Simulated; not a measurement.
# ZrBr3: a trial structure relaxed

Aim: relax a trial structure of ZrBr3 and see where it ends.

Program: an electronic-structure code. Level of theory: DFT PBE, scalar-relativistic, plane waves, PAW. These are calculated values, not measurements.

1 further run of the same task is left out (it didn't finish).

## (1) The structure to begin with

It takes space group Cmmm (No. 65, orthorhombic). The conventional cell has a = 6.627 Å, b = 8.493 Å, c = 5.026 Å, α = 90.00°, β = 90.00°, γ = 90.00°. Around Zr (site symmetry mmm) lie 2 Br at 1.69 Å. Around Br (site symmetry m2m) lie 1 Zr at 1.69 Å. Br (site symmetry mmm) is surrounded by 2 Br at 2.56 Å.

Structure file:

```cif
data_structure
_symmetry_space_group_name_H-M 'Cmmm'
_symmetry_Int_Tables_number 65
_cell_length_a 6.6266
_cell_length_b 8.4931
_cell_length_c 5.0263
_cell_angle_alpha 90.000
_cell_angle_beta 90.000
_cell_angle_gamma 90.000
_cell_volume 282.88
loop_
_atom_site_label
_atom_site_type_symbol
_atom_site_symmetry_multiplicity
_atom_site_Wyckoff_symbol
_atom_site_fract_x
_atom_site_fract_y
_atom_site_fract_z
_atom_site_occupancy
Zr1 Zr 2 b 0.50000 0.00000 0.00000 1
Br1 Br 4 i 0.50000 0.80160 0.00000 1
Br2 Br 2 a 0.00000 0.00000 0.00000 1
```

Recipe of the guess: random cell by space group and Wyckoff sites (Cmmm, No. 65). Its size is a rough estimate.

## (2) Probe: one point on a coarse mesh

input.yaml reads:

```yaml
crystal:
  lattice:
    - [3.31331406, -4.2465351, 0.0]
    - [3.31331406, 4.2465351, 0.0]
    - [0.0, 0.0, 5.02630037]
  atoms:
    - { symbol: Zr, position: [0.5, 0.5, 0.0] }
    - { symbol: Br, position: [0.69840378, 0.30159622, 0.0] }
    - { symbol: Br, position: [0.30159622, 0.69840378, 0.0] }
    - { symbol: Br, position: [0.0, 0.0, 0.0] }
basis:
  ecutwfc: 420
kpoints:
  mp_grid: { grid: [4, 4, 4] }
hamiltonian:
  xc: pbe
scf:
  occupations: { method: gaussian, width: 0.1 }
  lower_state_search: "off"
output:
  forces: true
  stress: true
  eigenvalues: true
```

On the command line:

```bash
$ dft run input.yaml --threads 1 --pin off --max-ram 2560MiB --backend cpu --events-out ev --progress --plain --runs-dir out
```

The program printed (excerpt; [...] marks lines left out):

```text
Warning: RAYON_NUM_THREADS=1 ignored (pool sized by the plan → 1); use --threads N
[...]
Pseudopotentials: kind: paw
Pseudopotential: Zr, paw, valence charge 12, recommended cutoff 420 eV (normal), Zr.paw
Pseudopotential: Br, paw, valence charge 7, recommended cutoff 420 eV (normal), Br.paw
Functional definition: PBE
[...]
Crystal: 4 atoms, lattice volume = 141.441 Å³
Basis set: ecut = 420 eV, 2733 PW (Γ), exchange–correlation on 80×80×72 points (8 copies of the dense FFT grid, shifted against one another)
Bands: 21, of which v1, the nominal top of the filled ones, is band 17 counted from 1 (16 counted from 0)
Symmetry: 8 space group operations
Space group: Cmmm (ITA 65), of the structure as read, at distance tolerance 5.2e-5 Å
[...]
SCF converged after 10 iterations
Free energy (F): -12506.819339 eV
[...]
E sigma→0 (E₀):  -12506.801199 eV
Entropy (-TS):   -0.036280 eV (-9.070 meV/atom)
Fermi energy:    5.356977 eV
[...]
--- Forces (eV/Å), atoms counted from 1 ---
  atom   1  Zr    -0.00000000    -0.00000000     0.00000000
  atom   2  Br     0.00000000   -47.43837080     0.00000000
  atom   3  Br    -0.00000000    47.43837080     0.00000000
  atom   4  Br    -0.00000000     0.00000000     0.00000000
[...]
--- Stress (GPa, compression-positive) ---
        0.050438      -0.000000      -0.000000
       -0.000000     202.150231      -0.000000
       -0.000000      -0.000000      -1.639719
  P = ⅓ Tr σ = 66.8537 GPa (668.537 kbar)
--- Band table (eV; the first three rows and the last of 21) ---
[... band rows left out ...]
[...]
```

Wall time 3.5 s (1 thread of AMD EPYC 7B13 (Zen 3), shared host); peak memory 0.44 GiB.

Read-out: pressure 66.9 GPa, largest force 47.44 eV/Å, gap on this mesh none (metal). A guess like this is first relaxed loosely on the coarse mesh.

[end of part 1 of 3]
